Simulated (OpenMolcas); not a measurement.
**A workflow on BeH2 (beryllium dihydride)**

Aim: a series of 9 runs (HF/6-31G*, CASSCF(4,6)/6-31G*, CASPT2(4,6)/6-31G*, CASPT2[IPEA 0](4,6)/6-31G*, SC-NEVPT2(4,6)/6-31G*, PC-NEVPT2(4,6)/6-31G*, MC-PDFT[tPBE](4,6)/6-31G*, MRCI(4,6)/6-31G*, and more) of BeH2 (beryllium dihydride). 

The calculation is run with OpenMolcas 26.06.

1 further run of the same task is left out (set aside as unsound or not needed).

## 1. The system as given

BeH2 has 3 atoms, charge 0, and is taken as a singlet. SMILES: `[BeH2]`. The Be1–H3 distance was set to 1.919 Å, away from the relaxed value. At this shape a bond of the SMILES string is far longer than usual.

Bond lengths: Be1–H2 1.279 Å.

## 2. A single-point energy at HF/6-31G(d) (spherical functions) (run 1)

step1.input reads:

```
>>> EXPORT MOLCAS_PRINT=2

&GATEWAY
  BasLib
  $CurrDir
  Coord
  3
  angstrom
  Be       0.356532       0.470449       0.247375
  H        1.066542       1.412929       0.740665
  H       -0.711220      -0.941840      -0.493870
  Basis
  6-31Gs
  Group
  NoSym

&SEWARD

&SCF
  PrOrbitals
  1 1
```

The basis set 6-31G* is read from a file made from the Basis Set Exchange's data (not shown).

Command:

```
$ export MOLCAS_MEM=1860
$ pymolcas step1.input > step1.log
```

Log:

```text
--- Start Module: gateway ---
[...]
--- Stop Module: gateway /rc=_RC_ALL_IS_WELL_ ---
--- Start Module: seward ---
[...]
      Basis functions           18
--- Stop Module: seward /rc=_RC_ALL_IS_WELL_ ---
--- Start Module: scf ---
[...]
       Convergence after   7 Iterations
[...]
::    Total SCF energy                                -15.7129347513
[...]
      Total spin, S                                     0.0000000000
[...]
      Total electronic charge=    6.000000
      Total            charge=   -0.000000
[...]
      Dipole Moment (debye):
      Origin of the operator (angstrom)=    0.3238    0.4275    0.2247
                   X=  6.9091E-01               Y=  9.0831E-01               Z=  4.7899E-01           Total=  1.2377E+00
      Quadrupole Moment (debye*angstrom):
[...]
--- Stop Module: scf /rc=_RC_ALL_IS_WELL_ ---
[...]
```

Wall time 1.3 s (1 thread of Arm Neoverse V2, shared host); peak memory 0.37 GiB.

## 3. The energy at CASSCF(4,6)/6-31G(d) (spherical functions) (run 2)

step2.input reads:

```
&GATEWAY
BasLib
$CurrDir
Coord
3
angstrom
Be       0.356532       0.470449       0.247375
H        1.066542       1.412929       0.740665
H       -0.711220      -0.941840      -0.493870
Basis
6-31Gs
Group
NoSym
&SEWARD
&RASSCF
FileOrb
$CurrDir/step1.ScfOrb
Spin
1
Nactel
4 0 0
Inactive
1
Ras2
6
OrbListing
Nothing
OrbAppear
Compact
```

The basis set 6-31G* is read from a file made from the Basis Set Exchange's data (not shown).

Command:

```
$ export MOLCAS_MEM=1860
$ pymolcas step2.input > step2.log
```

Log:

```text
--- Start Module: gateway ---
[...]
--- Stop Module: gateway /rc=_RC_ALL_IS_WELL_ ---
--- Start Module: seward ---
[...]
      Basis functions           18
--- Stop Module: seward /rc=_RC_ALL_IS_WELL_ ---
--- Start Module: rasscf ---
[...]
      Number of active orbitals                  6
[...]
      Spin quantum number                      0.0
[...]
      Active orbitals                            6
[...]
      Number of CSFs                           105
[...]
      Number of root(s) required                 1
[...]
      Convergence after 16 iterations
[...]
      printout of CI-coefficients larger than  0.05 for root  1
      energy=     -15.756435
      conf/sym  111111     Coeff  Weight
             1  220000  -0.97664 0.95382
             6  022000   0.05039 0.00254
            33  200020   0.18087 0.03271
            43  020200   0.05039 0.00254
            48  020002   0.06940 0.00482
      Natural orbitals and occupation numbers for root  1
      sym 1:   1.974683   1.932143   0.005430   0.005430   0.069118   0.013195
      ************************************************************************************************************************
      *                                                    Final results                                                     *
[...]
::    RASSCF root number  1 Total energy:    -15.75643468
[...]
      Total electronic charge=    6.000000
      Total            charge=   -0.000000
[...]
      Dipole Moment (debye):
      Origin of the operator (angstrom)=    0.3238    0.4275    0.2247
                   X=  5.8708E-01               Y=  7.7214E-01               Z=  4.0705E-01           Total=  1.0519E+00
      Quadrupole Moment (debye*angstrom):
[...]
--- Stop Module: rasscf /rc=_RC_ALL_IS_WELL_ ---
[...]
```

Run time: 1.6 s. Hardware: 1 thread of Arm Neoverse V2, shared host; peak memory 0.37 GiB.

Runs 3 to 8 aren't shown in full; the table further down has their settings and results.

## 4. The energy at MRACPF(4,6)/6-31G(d) (spherical functions) (run 9)

step9.inp reads:

```
* BeH2 MR-ACPF

&GATEWAY
 BasLib = $CurrDir
 Coord
 3
 angstrom
 Be       0.356532       0.470449       0.247375
 H        1.066542       1.412929       0.740665
 H       -0.711220      -0.941840      -0.493870
 Basis = 6-31Gs
 Group = NoSym

&SEWARD

&RASSCF
 FileOrb = $CurrDir/step2.RasOrb
 Spin = 1
 Nactel = 4 0 0
 Inactive = 1
 Ras2 = 6
 OrbListing = Nothing
 OrbAppear = Compact

&MOTRA
 LumOrb
 Frozen = 0

&GUGA
 Electrons = 6
 Spin = 1
 Inactive = 1
 Active = 6
 CIAll = 1

&MRCI
 ACPF
```

The basis set 6-31G* is read from a file made from the Basis Set Exchange's data (not shown).

Command:

```
$ export MOLCAS_MEM=1860
$ pymolcas step9.inp > step9.log
```

Log:

```text
--- Start Module: gateway ---
[...]
      Basis functions           18
[...]
      Number of active orbitals                  6
[...]
      Spin quantum number                      0.0
[...]
      Active orbitals                            6
[...]
      Number of CSFs                           105
[...]
      Number of root(s) required                 1
[...]
      Convergence after  4 iterations
[...]
      printout of CI-coefficients larger than  0.05 for root  1
      energy=     -15.756435
      conf/sym  111111     Coeff  Weight
             1  220000  -0.97664 0.95382
             6  022000   0.05039 0.00254
            33  200020   0.18087 0.03271
            43  020200   0.05039 0.00254
            48  020002   0.06940 0.00482
      Natural orbitals and occupation numbers for root  1
      sym 1:   1.974683   1.932142   0.005430   0.005430   0.069120   0.013196
      ************************************************************************************************************************
      *                                                    Final results                                                     *
[...]
::    RASSCF root number  1 Total energy:    -15.75643468
[...]
      Dipole Moment (debye):
      Origin of the operator (angstrom)=    0.3238    0.4275    0.2247
                   X=  5.8709E-01               Y=  7.7215E-01               Z=  4.0705E-01           Total=  1.0519E+00
      Quadrupole Moment (debye*angstrom):
[...]
       USE THE DEFAULT ACPF G-VALUE GFAC=  0.33333333333333331
[...]
    MR ACPF CALCULATION.
[...]
            REFERENCE CI ENERGY:   -15.75643468
[...]
        ACPF CORRELATION ENERGY:    -0.01366930
                    ACPF ENERGY:   -15.77010398
[...]
      Total electronic charge=    6.000000
      Total            charge=    0.000000
[...]
  ACPF State   1     Total energy:    -15.77010398
[...]
```

It took 2 s on 1 thread of Arm Neoverse V2, shared host; peak memory 0.37 GiB.

## 5. The series

| run | level | active rule | inactive | energy (Eh) | dipole moment (D) of the reference | wall time |
| --- | --- | --- | --- | --- | --- | --- |
| 1 | HF/6-31G* (spherical functions) | – | – | -15.712935 | 1.24 | 1.3 s |
| 2 | CASSCF(4,6)/6-31G* (spherical functions) | full valence | 1 | -15.756435 | 1.05 | 1.6 s |
| 3 | CASPT2(4,6)/6-31G* (spherical functions) | full valence | 1 | -15.766402 | 1.05 | 1.5 s |
| 4 | CASPT2[IPEA 0](4,6)/6-31G* (spherical functions) | full valence | 1 | -15.766628 | 1.05 | 1.5 s |
| 5 | SC-NEVPT2(4,6)/6-31G* (spherical functions) | full valence | 1 | -15.765138 | 1.05 | 1.5 s |
| 6 | PC-NEVPT2(4,6)/6-31G* (spherical functions) | full valence | 1 | -15.765176 | 1.05 | 1.5 s |
| 7 | MC-PDFT[tPBE](4,6)/6-31G* (spherical functions) | full valence | 1 | -15.817718 | 1.05 | 1.6 s |
| 8 | MRCI(4,6)/6-31G* (spherical functions) | full valence | 1 | -15.770018 | 1.05 | 1.9 s |
| 9 | MRACPF(4,6)/6-31G* (spherical functions) | full valence | 1 | -15.770104 | 1.05 | 2 s |

## 6. Results

```
                                                 quantity         value
                  run 9, MRACPF(4,6)/6-31G*: total energy  -15.77010 Eh
run 9, MRACPF(4,6)/6-31G*: dipole moment (CASSCF density)        1.05 D
```

**Reading.** Below the HF energy at the same shape and in the same basis (6-31G*): CASSCF(4,6) -43.5 mEh; CASPT2(4,6) -53.5 mEh; CASPT2[IPEA 0](4,6) -53.7 mEh; SC-NEVPT2(4,6) -52.2 mEh; PC-NEVPT2(4,6) -52.2 mEh; MRCI(4,6) -57.1 mEh. Active-space methods hold only the correlation inside their space unless a perturbation or CI step follows. All runs together took 14 s, the longest 2 s.
